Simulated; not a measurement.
# IrP2 (CdI2 type): from the first guess to the electronic structure, part 2 of 2

Aim: bring IrP2 (CdI2 type) to zero pressure, then compute its bands, density of states and charges. The start comes from a prototype table, not from a measured structure.

DFT PBE, scalar-relativistic, plane waves, PAW. The steps go on from the part before.

**5. The electronic structure**

Contents of input.yaml:

```yaml
crystal:
  lattice:
    - [3.314017076, 0.0, 0.0]
    - [-1.657008538, 2.8700229764, 0.0]
    - [0.0, 0.0, 4.7461021782]
  atoms:
    - { symbol: Ir, position: [0.0, 0.0, 0.0] }
    - { symbol: P, position: [0.3333333333, 0.6666666667, 0.3127984508] }
    - { symbol: P, position: [0.6666666667, 0.3333333333, 0.6872015492] }
basis:
  ecutwfc: 420
  ecutrho_ratio: 4
kpoints:
  mp_grid: { grid: [12, 12, 8] }
  band_path:
    path:
      - [[0.0, 0.0, 0.0], [0.5, 0.0, 0.0], [0.33333333, 0.33333333, 0.0], [0.0, 0.0, 0.0], [0.0, 0.0, 0.5], [0.5, 0.0, 0.5], [0.33333333, 0.33333333, 0.5], [0.0, 0.0, 0.5]]
      - [[0.5, 0.0, 0.5], [0.5, 0.0, 0.0]]
      - [[0.33333333, 0.33333333, 0.5], [0.33333333, 0.33333333, 0.0]]
    npoints: 14
hamiltonian:
  xc: pbe
scf:
  occupations: { method: gaussian, width: 0.05 }
  n_extra_bands: 12
output:
  forces: true
  stress: true
  eigenvalues: true
  populations: true
  dos: { projected: true, de: 0.02, nscf_kmesh: { grid: [18, 18, 12] } }
  bader: true
  write_density: true
  write_potential: true
  elf: true
  volumetric_format: npy
```

On the command line:

```
$ dft run input.yaml --threads 2 --pin off --max-ram 2662MiB --backend cpu --events-out ev --progress --plain --runs-dir out
```

Output:

```text
Warning: RAYON_NUM_THREADS=2 ignored (pool sized by the plan → 2); use --threads N
scf.n_extra_bands = 12 over 14 filled bands (N_el = 27.0): the run solves 26 bands
Engine: dft, aarch64-unknown-linux-gnu
Pseudopotentials: kind: paw
Pseudopotential: Ir, paw, valence charge 17, recommended cutoff 420 eV (normal), Ir.paw
Pseudopotential: P, paw, valence charge 5, recommended cutoff 420 eV (normal), P.paw
Functional definition: PBE
  parameter kappa = 0.804
  parameter beta = 0.06672455060314922
  exchange = pbe_x(kappa = kappa, mu = beta*pi^2/3)
  correlation = pbe_c(beta = beta)
Crystal: 3 atoms, lattice volume = 45.142 Å³
Basis set: ecut = 420 eV, 915 PW (Γ), exchange–correlation on 48×48×64 points (8 copies of the dense FFT grid, shifted against one another)
Bands: 26, of which v1, the nominal top of the filled ones, is band 14 counted from 1 (13 counted from 0)
Symmetry: 12 space group operations
Space group: P-3m1 (ITA 164), of the structure as read, at distance tolerance 3.6e-5 Å
k-points: 131 of 1152
Non-local potential: Ir, projectors of the file, l = 0: 3, l = 1: 2, l = 2: 2, l = 3: 1
Non-local potential: P, projectors of the file, l = 0: 2, l = 1: 2, l = 2: 2
PAW form: soft (Blöchl's): semilocal exchange-correlation on the pseudo side does not see the compensation charge
PAW one-centre angular grid: Ir, 590 points (default); XC on 64 Gauss nodes
PAW one-centre angular grid: P, 110 points (default); XC on 64 Gauss nodes
Initial density: superposition of atomic densities (neutral atoms: chi_scale 0, normalization atom), corrected by the library's trained network
Initial wavefunctions: pseudopotential atomic-orbital guess
Functional: x = pbe(κ = 0.804, μ = 0.2195149727645171), c = pbe(β = 0.06672455060314922)
SCF iter   1: F=—  HF=-13446.954485 eV  |F-HF|=—  |Δ(HF+E_count)|=         —  Δρ=6.89e-3  dr2=2.80e-2  ethr=1.77e-3  ⟨swp⟩=6.1  Hψ=17945  notcnv=0  defer=220
preconditioner: auto → none  [metal: Δε(μ)=0.016 eV  Ē_g=13.949 eV  σ=0.050 eV  W_gap=0.18  n_scr=8 (ndim 8)  ℏωp=24.1 eV  f_vac=0.000  D(μ)=1.94/eV (n_scr^D=22)  sad-step TF]
SCF iter   2: F=—  HF=-13446.953162 eV  |F-HF|=—  |Δ(HF+E_count)|=   1.32e-3  Δρ=4.37e-3  dr2=1.48e-2  ethr=1.04e-4  ⟨swp⟩=1.2  Hψ=4496  notcnv=0  defer=467
SCF iter   3: F=—  HF=-13446.951079 eV  |F-HF|=—  |Δ(HF+E_count)|=   2.08e-3  Δρ=7.28e-4  dr2=3.25e-4  ethr=5.47e-5  ⟨swp⟩=1.2  Hψ=2641  notcnv=0  defer=467
SCF iter   4: F=—  HF=-13446.951040 eV  |F-HF|=—  |Δ(HF+E_count)|=   3.91e-5  Δρ=2.17e-4  dr2=4.60e-5  ethr=1.20e-6  ⟨swp⟩=2.1  Hψ=3505  notcnv=0  defer=467
SCF iter   5: F=—  HF=-13446.951016 eV  |F-HF|=—  |Δ(HF+E_count)|=   2.44e-5  Δρ=6.45e-5  dr2=4.52e-6  ethr=1.71e-7  ⟨swp⟩=2.0  Hψ=3601  notcnv=0  defer=467
SCF iter   6: F=—  HF=-13446.951015 eV  |F-HF|=—  |Δ(HF+E_count)|=   1.07e-6  Δρ=1.52e-5  dr2=1.29e-7  ethr=1.67e-8  ⟨swp⟩=2.2  Hψ=3447  notcnv=0  defer=467
SCF iter   7: F=-13446.951015 eV  HF=-13446.951015 eV  |F-HF|=8.64e-10  |Δ(HF+E_count)|=   4.48e-9  Δρ=1.93e-6  dr2=5.89e-10  ethr=3.70e-10  ⟨swp⟩=13.8  Hψ=21829  notcnv=0
SCF 1 converged in 7 iterations: F = -13446.951015 eV  dr2 = 5.89e-10
NSCF: frozen V_eff on 129 k-points
NSCF: frozen V_eff on 394 k-points
SCF converged after 7 iterations
Free energy (F): -13446.951015 eV
Harris-Foulkes:  -13446.951015 eV  (|F-HF|=8.64e-10)
Internal energy: -13446.948643 eV  (E = F + TS)
E sigma→0 (E₀):  -13446.949829 eV
Entropy (-TS):   -0.002371 eV (-0.790 meV/atom)
Fermi energy:    14.636777 eV
--- Per-component energies (eV) ---
  E_band       = -180.683474
  E_kinetic    = 766.204734
  E_local      = -2058.460897  (includes V_loc(G=0)·N_el)
  E_nonlocal   = 139.782341
  E_hartree    = 821.181431
  E_xc         = -391.818083
  E_vxc        = -422.986047  (∫ρ·V_xc dr)
  E_paw        = -10362.366745  (= ΣΔE_a)
  E_vpaw       = -247.586221  (= ΣTr[D̂ρ^β])
  E_aug_tail   = 0.000074  (compensation charges beyond the density's cutoff)
  E_ewald      = -2361.471499
  E_smearing   = -0.002371  (= −TS)
  E_closure    = 0.000000  (closes the sum)
  Σ components = -13446.951015   (vs F -13446.951015, Δ=0.00e0)
--- Forces (eV/Å), atoms counted from 1 ---
  atom   1  Ir    -0.00000000    -0.00000000     0.00000000
  atom   2  P      0.00000000    -0.00000000    -0.00009679
  atom   3  P     -0.00000000     0.00000000     0.00009679
  max |Σ_I F_I| component: 3.70e-17 eV/Å
--- Stress (GPa, compression-positive) ---
        0.011543      -0.000000       0.000000
       -0.000000       0.011543      -0.000000
        0.000000      -0.000000       0.007096
  P = ⅓ Tr σ = 0.0101 GPa (0.101 kbar)
--- Band table (eV; the first three rows and the last of 131) ---
  k-point 0: bands = ["-77.4625", "-34.4423", "-34.3544", "-34.3544", "-0.0030", "5.5401", "7.0826", "10.0289", "10.0289", "12.1921", "12.1921", "12.9404", "16.4984", "16.4984", "16.8734", "16.8734", "18.4909", "19.6927", "22.6096", "22.6096", "23.8171", "27.9102", "28.3856", "28.3856", "29.3319", "29.4572"]
  k-point 1: bands = ["-77.4625", "-34.4424", "-34.3544", "-34.3544", "0.0972", "4.8243", "7.8408", "10.0448", "10.0448", "12.1709", "12.1709", "12.9294", "15.9452", "15.9452", "17.5471", "17.5471", "18.3053", "19.7115", "22.7940", "22.7940", "24.1856", "27.0079", "27.0079", "27.2919", "27.9905", "29.8162"]
  k-point 2: bands = ["-77.4625", "-34.4425", "-34.3544", "-34.3544", "0.3897", "3.7548", "9.0097", "10.0835", "10.0835", "12.1247", "12.1247", "12.8722", "15.3789", "15.3789", "17.7484", "18.4830", "18.4830", "20.0707", "23.2262", "23.2262", "24.9259", "25.3990", "25.3990", "25.6828", "26.7594", "29.3786"]
  k-point 130: bands = ["-77.4601", "-34.4315", "-34.4056", "-34.4056", "4.0456", "4.0456", "8.5544", "8.5544", "9.6189", "9.8983", "11.8271", "11.8271", "13.3685", "14.0367", "14.0367", "20.6931", "20.6931", "23.2556", "23.2556", "23.5466", "24.0342", "25.2118", "25.3221", "25.3221", "28.6002", "30.8019"]
--- Löwdin populations: 3 sites ---
  site symbol       q [e]
     0     Ir     16.6743
     1      P      5.0251
     2      P      5.0251
  spilling = 0.010204 (of n_electrons = 27.000000)
--- Bader charges: 3 sites ---
  site symbol  charge [e]  shift [e]
     0     Ir     -0.1154     0.0034
     1      P      0.0577     0.0017
     2      P      0.0577     0.0017
  estimated error of the sums over rays = 3.2e-4 e
```

Wall time 22 s (2 threads of Arm Neoverse V2, shared host); peak memory 0.49 GiB.

In short: volume 15.047 Å³/atom, pressure 0.01 GPa, no gap.

From the band file, the three levels under and over the Fermi level at the path's corners (eV, zero at the Fermi level):

```csv
point,filled,empty
Γ,-2.44 -2.44 -1.70,1.86 1.86 2.24
M,-1.63 -1.02 -0.06,2.82 6.03 6.51
K,-3.42 -1.32 -0.92,1.15 1.15 2.96
A,-2.56 -2.56 -2.02,0.22 0.22 2.30
L,-2.81 -1.04 -0.26,0.56 1.04 1.50
H,-1.27 -0.60 -0.60,6.06 6.06
```

Empty levels over 7.0 eV, where the set of bands solved is no longer complete, are left out.

Bands that cross the Fermi level on the path (counted from 0), with the number of crossings: 12: 6, 13: 8, 14: 6.

Counts of states by energy window, in eV from the Fermi level:

```csv
from,to,total,P 3p,Ir 5d,P 3s
-7,-6,1.91,1.21,0.52,0.07
-6,-5,1.43,0.79,0.54,0.06
-5,-4,2.44,0.88,1.44,0.05
-4,-3,2.25,0.74,1.22,0.15
-3,-2,2.78,0.93,1.61,0.15
-2,-1,1.65,0.61,0.89,0.07
-1,0,2.26,0.76,1.29,0.09
0,1,1.49,0.79,0.49,0.09
1,2,1.13,0.69,0.25,0.09
2,3,0.83,0.47,0.19,0.08
3,4,1.48,0.75,0.37,0.15
4,5,1.29,0.70,0.23,0.07
5,6,1.40,0.60,0.18,0.03
```

The projection uses the shells of the potentials' files: it has no valence p orbitals on Ir, so such weight is missing from the shares.

Density in a lattice plane of the grid's cell (edges 3.31 and 4.75 Å, at 0.000 of the third edge), which holds Ir.

Ten even steps from ' ' (0.06 e/Å³) to '@' (8.95 e/Å³):
```
@@@@##==..              ..==##@@
##**==::..              ..::==**
----::..                  ..::--
....                          ..
                                
                                
                                
                                
                                
                                
                                
                                
                                
                                
                                
....                          ..
----::..                  ..::--
##**==::..              ..::==**
@@@@##==..              ..==##@@
@@@@%%++::              ::++%%@@
```
Columns run along the first of these edges and rows up along the second, over one cell in 16 and 20 even steps from the bottom left corner. Atoms in the plane (fractional): Ir at (0.00, 0.00).

ELF in the same plane.

Values, 12 rows by 8 columns:
```
0.67 0.64 0.38 0.29 0.29 0.29 0.38 0.64
0.58 0.40 0.31 0.48 0.52 0.48 0.31 0.40
0.31 0.31 0.47 0.63 0.64 0.63 0.47 0.31
0.22 0.25 0.43 0.61 0.66 0.62 0.43 0.25
0.06 0.10 0.28 0.55 0.67 0.55 0.28 0.10
0.02 0.05 0.20 0.49 0.63 0.49 0.20 0.05
0.06 0.10 0.28 0.55 0.67 0.55 0.28 0.10
0.22 0.25 0.43 0.62 0.66 0.61 0.43 0.25
0.31 0.31 0.47 0.63 0.64 0.63 0.47 0.31
0.58 0.40 0.31 0.48 0.52 0.48 0.31 0.40
0.67 0.64 0.38 0.29 0.29 0.29 0.38 0.64
0.28 0.65 0.51 0.26 0.20 0.26 0.51 0.65
```
Columns run along the first of these edges and rows up along the second, over one cell in 8 and 12 even steps from the bottom left corner. Atoms in the plane (fractional): Ir at (0.00, 0.00).

Both are smooth fields of the valence electrons: close to the nuclei they are not physical.

Outside the cores ELF peaks at 0.85 in the shell around P, 0.8 Å from P; 0.83 on the P–Ir line, 0.8 Å from P.

ELF in the plane through atom 1 (Ir) and two of its nearest P neighbours, 7.2 Å on a side, that atom in the middle and its first bond to the right.

Ten even steps from '0' (0.00) to '9' (0.82):
```
4678863124777422345544322
7888986348999875334454334
9710388689822697457778536
9710399789300397457557537
8978997568633686347777537
4689863237999864334444334
1367753224555432234555532
3699997643344543357999852
7995249853687863478424885
8970008953763673598000798
5884248743687863589425997
2589997533454433467999963
2355554322345554223577631
4334444334689997323689864
7357777436863368657998798
7357557547930039879930179
6358777547962289868830179
4334544335789998436898887
2234455432247774213688764
```
Atoms in the plane (Å from the middle): P (-0.2, 2.4), P (-2.4, 0.0), Ir (2.3, 2.4), P (2.4, 0.0), Ir (0.0, 0.0), P (0.2, -2.4), Ir (-2.3, -2.4).

**6. Results**

The summary covers parts 1 to 2. Changes of volume or cell count from the first structure of part 1.

| quantity | value |
| --- | --- |
| space group | P-3m1 (No. 164) |
| conventional cell | a = 3.314 Å, b = 3.314 Å, c = 4.746 Å, α = 90.00°, β = 90.00°, γ = 120.00° |
| volume | 15.047 Å³/atom |
| pressure | 0.01 GPa |
| gap | none (metal) |
| states at the Fermi level | 1.6 per eV per cell |
| Bader charges | Ir -0.12; P +0.06 e |
| highest ELF outside the cores | 0.85, about 0.8 Å from P |

**Reading.** From the first run shown, the volume went from 13.72 to 15.05 Å³/atom (+9.7 %) in 2 runs, where the pressure is zero within 0.01 GPa. There is no gap at this level of theory; the largest share of the states at the Fermi level is Ir 5d (46 % of the projected weight, then P 3p with 46 %). The Bader partition leaves P most positive, at +0.06 e. Spin–orbit coupling is left out, though the cell holds Ir; in elements this heavy it can shift levels and gaps by tenths of an eV.
